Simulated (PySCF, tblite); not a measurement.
**C2HF2Ga: geometry, infrared bands, NMR shifts and spin-spin couplings**

Aim: predict the infrared bands, NMR shifts and spin-spin couplings of C2HF2Ga (`C#[C][Ga]([F])[F]`).

Programs: tblite 0.8.0 and PySCF 2.14.0, with density-fitted response routines of our own. Each step states its level of theory. These are calculated values for one molecule in the gas phase, unless marked as measured. Atoms count from 0, in the outputs and in this text.

## (1) Starting geometry

6 atoms, charge 0, multiplicity 1; geometry from: force field or distance geometry start.

Bonds of the start (Å): C0–C1 1.21, C1–Ga2 2.20, Ga2–F3 1.87, Ga2–F4 1.96, C0–H5 1.06.

## (2) Relaxing the molecule with GFN2-xTB

What the job is given:

```
{"job": {"kind": "relax", "xc": "GFN2-xTB", "basis": "xTB"}, "charge": 0, "multiplicity": 1}
C     -1.867900     0.197400     0.524900
C     -0.770500    -0.057800     0.077000
Ga     1.230600    -0.564400    -0.676600
F      1.972900    -1.031000     0.973000
F      2.275500     1.050300    -1.041000
H     -2.837500     0.407600     0.894100
```

Command:

```sh
OMP_NUM_THREADS=1 python probes_run.py task.json out
```

One launch serves the whole session: the jobs run in the order shown.

Log:

```text
step      E/eV     max force
  0    -420.25900    2.735
  1    -420.40327    2.516
  2    -420.95282    2.015
  3    -421.11570    1.140
  4    -421.17667    0.824
  5    -421.21527    0.621
  6    -421.23060    0.605
  7    -421.27138    0.669
  8    -421.28480    0.459
  9    -421.29439    0.268
 10    -421.29910    0.298
 11    -421.30239    0.301
 12    -421.30835    0.299
 13    -421.31991    0.398
 14    -421.33549    0.864
 15    -421.34861    0.788
 16    -421.36034    0.243
 17    -421.36167    0.243
 18    -421.36251    0.103
 19    -421.36355    0.121
 20    -421.36580    0.260
 21    -421.36773    0.239
 22    -421.36849    0.127
 23    -421.36880    0.054
 24    -421.36910    0.058
 25    -421.36945    0.099
 26    -421.36969    0.088
 27    -421.36986    0.061
 28    -421.37000    0.041
 29    -421.37022    0.054
 30    -421.37047    0.058
 31    -421.37063    0.050
 32    -421.37072    0.041
 33    -421.37081    0.030
 34    -421.37096    0.040
 35    -421.37117    0.060
 36    -421.37135    0.052
 37    -421.37143    0.023
 38    -421.37145    0.018
 39    -421.37148    0.023
 40    -421.37154    0.037
 41    -421.37166    0.048
 42    -421.37183    0.044
 43    -421.37193    0.029
 44    -421.37197    0.018
 45    -421.37198    0.016
 46    -421.37199    0.017
 47    -421.37200    0.017
 48    -421.37201    0.011
 49    -421.37201    0.004
```

Step by step: (not every step is listed)

```
step  energy from step 0 (eV)  largest force (eV/Å)
   0                   0.0000                2.7348
   1                  -0.1443                2.5163
   2                  -0.6938                2.0154
   3                  -0.8567                1.1400
   4                  -0.9177                0.8243
   5                  -0.9563                0.6208
   6                  -0.9716                0.6050
   7                  -1.0124                0.6686
   8                  -1.0258                0.4594
  11                  -1.0434                0.3011
  14                  -1.0765                0.8640
  17                  -1.1027                0.2431
  20                  -1.1068                0.2596
  23                  -1.1098                0.0543
  26                  -1.1107                0.0877
  29                  -1.1112                0.0537
  32                  -1.1117                0.0405
  35                  -1.1122                0.0602
  38                  -1.1124                0.0176
  41                  -1.1127                0.0476
  44                  -1.1130                0.0180
  45                  -1.1130                0.0163
  46                  -1.1130                0.0170
  47                  -1.1130                0.0173
  48                  -1.1130                0.0106
  49                  -1.1130                0.0037
```

Distances of close pairs at the start and the end, largest changes first:

| bond | before (Å) | after (Å) | change (Å) |
| --- | --- | --- | --- |
| C1–Ga2 | 2.197 | 1.936 | -0.261 |
| Ga2–F4 | 1.958 | 1.736 | -0.221 |
| Ga2–F3 | 1.868 | 1.737 | -0.131 |
| C0–C1 | 1.212 | 1.202 | -0.011 |
| C0–H5 | 1.059 | 1.056 | -0.003 |

The final coordinates are the input of the step that follows.

## (3) Vibrational analysis with GFN2-xTB

What the job is given:

```
{"job": {"kind": "ir", "xc": "GFN2-xTB", "basis": "xTB"}, "charge": 0, "multiplicity": 1}
C     -1.851287     0.212634     0.462449
C     -0.676480     0.078289     0.248123
Ga     1.216623    -0.138854    -0.096241
F      2.165801    -1.299126     0.780692
F      2.031665     0.818153    -1.294096
H     -2.883199     0.330895     0.650509
```

Log:

```text
mode    cm-1     km/mol
  1      78.3      1.71
  2     100.1     15.46
  3     127.3     26.57
  4     211.1     32.65
  5     235.3     25.11
  6     409.1      3.55
  7     492.3     78.23
  8     502.2     72.34
  9     673.6     41.26
 10     675.5     39.68
 11    2172.1      8.61
 12    3320.9     38.84
```

Hardware: 1 thread of Arm Neoverse N1, shared host.

The strongest bands and the atoms that carry them (share of the mass-weighted mode):

```csv
cm⁻¹,km/mol,atoms
127,26.6,"F3 41 %, F4 41 %, Ga2 13 %"
211,32.6,"C1 70 %, C0 11 %, Ga2 11 %"
235,25.1,C1 78 %
492,78.2,"F3 36 %, F4 35 %, Ga2 29 %"
502,72.3,"Ga2 33 %, F4 19 %, F3 17 %, C0 16 %"
674,41.3,"H5 83 %, C0 16 %"
676,39.7,"H5 83 %, C0 16 %"
3321,38.8,"H5 86 %, C0 13 %"
```

## (4) Shielding tensors: PBE0/pcSseg-1

The job, as its differences from that of step 3:

```diff
@@ -1,2 +1,2 @@
-{"job": {"kind": "ir", "xc": "GFN2-xTB", "basis": "xTB"}, "charge": 0, "multiplicity": 1}
+{"job": {"kind": "nmr", "xc": "PBE0", "basis": "pcSseg-1"}, "charge": 0, "multiplicity": 1}
 C     -1.851287     0.212634     0.462449
```

With the program's defaults for keys left out, this is: GIAO PBE0/pcSseg-1 NMR shielding, non-relativistic, gas phase.

Log:

```text
coarse grid: 30848 points
cycle   1  E = -2200.3980222358  dE = -1.353e-01  |g| = 1.332e+00  |ddm| = 2.810e+00
cycle   2  E = -2199.9956308337  dE =  4.024e-01  |g| = 2.140e+00  |ddm| = 1.975e+00
cycle   3  E = -2200.5988784659  dE = -6.032e-01  |g| = 2.601e-01  |ddm| = 1.329e+00
cycle   4  E = -2200.6083510789  dE = -9.473e-03  |g| = 1.077e-01  |ddm| = 2.124e-01
cycle   5  E = -2200.6098143932  dE = -1.463e-03  |g| = 5.785e-02  |ddm| = 8.635e-02
cycle   6  E = -2200.6106225136  dE = -8.081e-04  |g| = 4.762e-03  |ddm| = 3.578e-02
cycle   7  E = -2200.6106270744  dE = -4.561e-06  |g| = 1.124e-03  |ddm| = 4.166e-03
final grid: 64288 points
cycle   8  E = -2200.6104871788  dE = -4.567e-09  |g| = 1.217e-03  |ddm| = 1.698e-03
cycle   9  E = -2200.6104869673  dE =  2.115e-07  |g| = 1.558e-03  |ddm| = 1.888e-03
cycle  10  E = -2200.6104874337  dE = -4.664e-07  |g| = 4.122e-04  |ddm| = 1.095e-03
cycle  11  E = -2200.6104874744  dE = -4.063e-08  |g| = 5.414e-05  |ddm| = 2.694e-04
cycle  12  E = -2200.6104874749  dE = -5.007e-10  |g| = 4.620e-06  |ddm| = 3.066e-05
converged SCF energy = -2200.6104874749

GIAO shielding tensors (ppm)
atom      isotropic    diamagn.    paramagn.     s11        s22        s33       span
  0 C       83.648     258.674    -175.026    -13.422     -4.686    269.052    282.474
  1 C      105.750     263.440    -157.691     10.956     18.098    288.195    277.239
  2 Ga    1599.701    2638.909   -1039.208   1342.056   1672.418   1784.628    442.572
  3 F      331.454     474.581    -143.128    213.838    356.795    423.727    209.889
  4 F      331.552     474.722    -143.170    213.997    356.939    423.720    209.723
  5 H       29.865      31.972      -2.107     24.373     24.412     40.811     16.439
```

It took 19 s on 1 thread of Arm Neoverse N1, shared host; peak memory 0.53 GiB.

Shifts follow as δ = σ(reference) − σ, with reference shieldings (ppm) from runs at the same level and on the same kind of geometry: ¹H TMS 31.72, ¹³C TMS 186.9, ¹⁹F CFCl3 170.9. The references are single molecules in the gas phase, so shifts against H2O, NH3, PH3, H3PO4 or CFCl3 are not on the usual liquid scales and can be off by tens of ppm. Atoms listed in one row are averaged.

```csv
atoms,environment,σ (ppm),δ (ppm)
C0,terminal alkyne carbon,83.6,103.3
C1,alkyne carbon,105.7,81.2
H5,hydrogen on a terminal alkyne carbon,29.87,1.85
Ga2,"Ga bonded to C, 2 F",1600,–
"F3, F4",fluorine bonded to Ga,331.5,-160.6
```

Charges from the same density, by scheme (e):

| atoms | Mulliken | IAO | Hirshfeld | ESP fit |
| --- | --- | --- | --- | --- |
| C0 | -0.15 | -0.15 | -0.06 | -0.12 |
| C1 | -0.27 | -0.35 | -0.19 | -0.54 |
| Ga2 | 1.29 | 1.31 | 0.72 | 1.33 |
| F3, F4 | -0.48 | -0.52 | -0.29 | -0.47 |

Mayer bond orders: C0–C1 2.62, C1–Ga2 0.85, Ga2–F3 0.88, Ga2–F4 0.88.

The fields below are evaluated on a grid from the run's orbitals.

Frontier orbitals at PBE0/pcSseg-1, with the share of their density that lies nearest to each atom:

| orbital | energy (eV) | lies on |
| --- | --- | --- |
| HOMO | -9.03 | C0, C1 about 47 % each |
| LUMO | -1.72 | Ga2 46 %; C0, C1 about 17 % each; F3, F4 about 8 % each |

ELF in a plane through or near 6 of the atoms.

Ten even steps from '0' (0.00) to '9' (1.00):
```
0000000000000000000000000000
0000000000000000000000000000
0000000000000000000000000000
0000000122100000000000000000
0000002566520000000000000000
0000015878730001222100000000
0000026845720124454310000000
0000025877411466776555400000
0000002441231785785699960000
0000000012662874456299990000
0000000012672874457399990000
0000002442231786785699960000
0000025877411466776555400000
0000026835720124454310000000
0000015888730001222100000000
0000002566520000000000000000
0000000122100000000000000000
0000000000000000000000000000
0000000000000000000000000000
0000000000000000000000000000
```
The map spans 11.1 Å across and 8.2 Å up, centred on the molecule. Atoms in the plane (x, y in Å): C0 (1.9, 0.0), C1 (0.7, 0.0), Ga2 (-1.2, 0.0), F3 (-2.1, 1.5), F4 (-2.1, -1.5), H5 (2.9, 0.0).

On the surface of density 0.002 e/bohr³ the electrostatic potential runs from -1.18 V near F4 to 3.84 V near Ga2.

## (5) J couplings: B3LYP/pcSseg-1+pcJ-1

The job, as its differences from that of step 4:

```diff
@@ -1,2 +1,2 @@
-{"job": {"kind": "nmr", "xc": "PBE0", "basis": "pcSseg-1"}, "charge": 0, "multiplicity": 1}
+{"job": {"kind": "j", "xc": "B3LYP", "basis": "pcJ-1"}, "charge": 0, "multiplicity": 1}
 C     -1.851287     0.212634     0.462449
```

Level: B3LYP/pcJ-1 Ga:pcSseg-1 indirect spin-spin coupling, non-relativistic, gas phase.

Log:

```text
coarse grid: 30848 points
cycle   1  E = -2200.9920215490  dE = -1.170e-01  |g| = 1.431e+00  |ddm| = 2.798e+00
cycle   2  E = -2200.3794388727  dE =  6.126e-01  |g| = 2.508e+00  |ddm| = 2.200e+00
cycle   3  E = -2201.2152811267  dE = -8.358e-01  |g| = 3.471e-01  |ddm| = 1.552e+00
cycle   4  E = -2201.2317952839  dE = -1.651e-02  |g| = 1.354e-01  |ddm| = 2.659e-01
cycle   5  E = -2201.2336195084  dE = -1.824e-03  |g| = 8.501e-02  |ddm| = 1.095e-01
cycle   6  E = -2201.2353250016  dE = -1.705e-03  |g| = 7.339e-03  |ddm| = 4.916e-02
cycle   7  E = -2201.2353370535  dE = -1.205e-05  |g| = 8.921e-04  |ddm| = 5.692e-03
cycle   8  E = -2201.2353371681  dE = -1.146e-07  |g| = 2.777e-04  |ddm| = 6.055e-04
final grid: 64288 points
cycle   9  E = -2201.2351823412  dE = -5.140e-08  |g| = 3.621e-04  |ddm| = 7.033e-04
cycle  10  E = -2201.2351823207  dE =  2.052e-08  |g| = 4.893e-04  |ddm| = 6.289e-04
cycle  11  E = -2201.2351823703  dE = -4.963e-08  |g| = 1.040e-04  |ddm| = 3.481e-04
cycle  12  E = -2201.2351823723  dE = -1.915e-09  |g| = 2.280e-05  |ddm| = 6.868e-05
cycle  13  E = -2201.2351823724  dE = -9.823e-11  |g| = 9.837e-06  |ddm| = 1.794e-05
converged SCF energy = -2201.2351823724

Indirect spin-spin couplings (Hz)
  i      j    bonds     total        FC       PSO       DSO        SD
  0 C    1 C    1    176.791   157.884     7.205     0.133    11.569
  0 C    3 F    3      8.021     5.957     2.287    -0.425     0.201
  0 C    4 F    3      8.059     5.972     2.302    -0.425     0.210
  0 C    5 H    1    260.681   261.069    -1.519     0.402     0.730
  1 C    3 F    2     22.163    26.063    -4.278    -0.595     0.973
  1 C    4 F    2     22.213    26.114    -4.281    -0.596     0.976
  1 C    5 H    2     47.980    42.450     5.780    -1.090     0.840
  3 F    4 F    2   -186.362   -40.262  -177.011    -3.038    33.949
  3 F    5 H    4     -0.283     0.504     0.447    -1.319     0.086
  4 F    5 H    4     -0.276     0.508     0.450    -1.320     0.086
```

Run time: 31 s. Hardware: 1 thread of Arm Neoverse N1, shared host; peak memory 0.75 GiB.

Couplings of 1 Hz or more, nine at most for each number of bonds, with means over like pairs (isotopes 13C, 19F, 1H):

```csv
pair,bonds,J (Hz),Fermi contact (Hz)
C0–H5,1,260.7,261.1
C0–C1,1,176.8,157.9
F3–F4,2,-186.4,-40.3
C1–H5,2,48.0,42.5
C1–F3,2,22.2,26.1
C0–F3,3,8.0,6.0
```

The response was solved for the nuclei of C, F, H alone, so couplings that need other nuclei can be missing.

Quadrupole couplings from the field gradients of the same density:

| atom | isotope | eQq/h (MHz) | η |
| --- | --- | --- | --- |
| Ga2 | 69Ga | 112.1 | 0.20 |

Joined with the shifts from before (PBE0/pcSseg-1, unscaled), the couplings predict the line list below for 500 MHz. Couplings to quadrupolar nuclei are left out.

¹H NMR δ 1.85 (s, 1H).

## (6) Outcome

```
                                                                 quantity                    value
                                strongest single infrared mode (GFN2-xTB)      492 cm⁻¹, 78 km/mol
                                             zero-point energy (GFN2-xTB)            12.9 kcal/mol
                                   ¹³C shifts against TMS (PBE0/pcSseg-1)          103.3, 81.2 ppm
                                    ¹H shifts against TMS (PBE0/pcSseg-1)                 1.85 ppm
¹⁹F shifts against CFCl3 (PBE0/pcSseg-1, means over atoms taken as alike)               -160.6 ppm
                                         shieldings of Ga (PBE0/pcSseg-1)           Ga2 1599.7 ppm
                                    surface potential, least and greatest       -1.18 V and 3.84 V
                     largest coupling of the table (B3LYP/pcSseg-1+pcJ-1)  ¹J(C,H) C0–H5, 260.7 Hz
```

**Reading.** Over 49 steps the energy fell by 1.113 eV; of the close pairs, C1–Ga2 changed most, 2.197 to 1.936 Å. No mode is imaginary among the 12: a minimum at this level. The strongest single mode, at 492 cm⁻¹, is spread over several atoms, F3, F4, Ga2 among them. Unscaled tight-binding wavenumbers are off by several per cent, some by more. Its intensities can rank the bands wrongly. At PBE0/pcSseg-1: The largest span, 443 ppm, is at Ga2, where the paramagnetic term is -1039 ppm. By nearest atom (PBE0/pcSseg-1), the HOMO sits on C0, C1 about 47 % each and the LUMO on Ga2 46 %; C0, C1 about 17 % each. In the run at B3LYP/pcSseg-1+pcJ-1, the largest coupling of the table is C0–H5, 260.7 Hz, of which the Fermi-contact term gives 261.1 Hz. Density functionals describe couplings to fluorine poorly, F–F couplings above all, so those rows are rough. Spin-orbit coupling is left out, which matters for shieldings and couplings at and beside the heavy atoms.
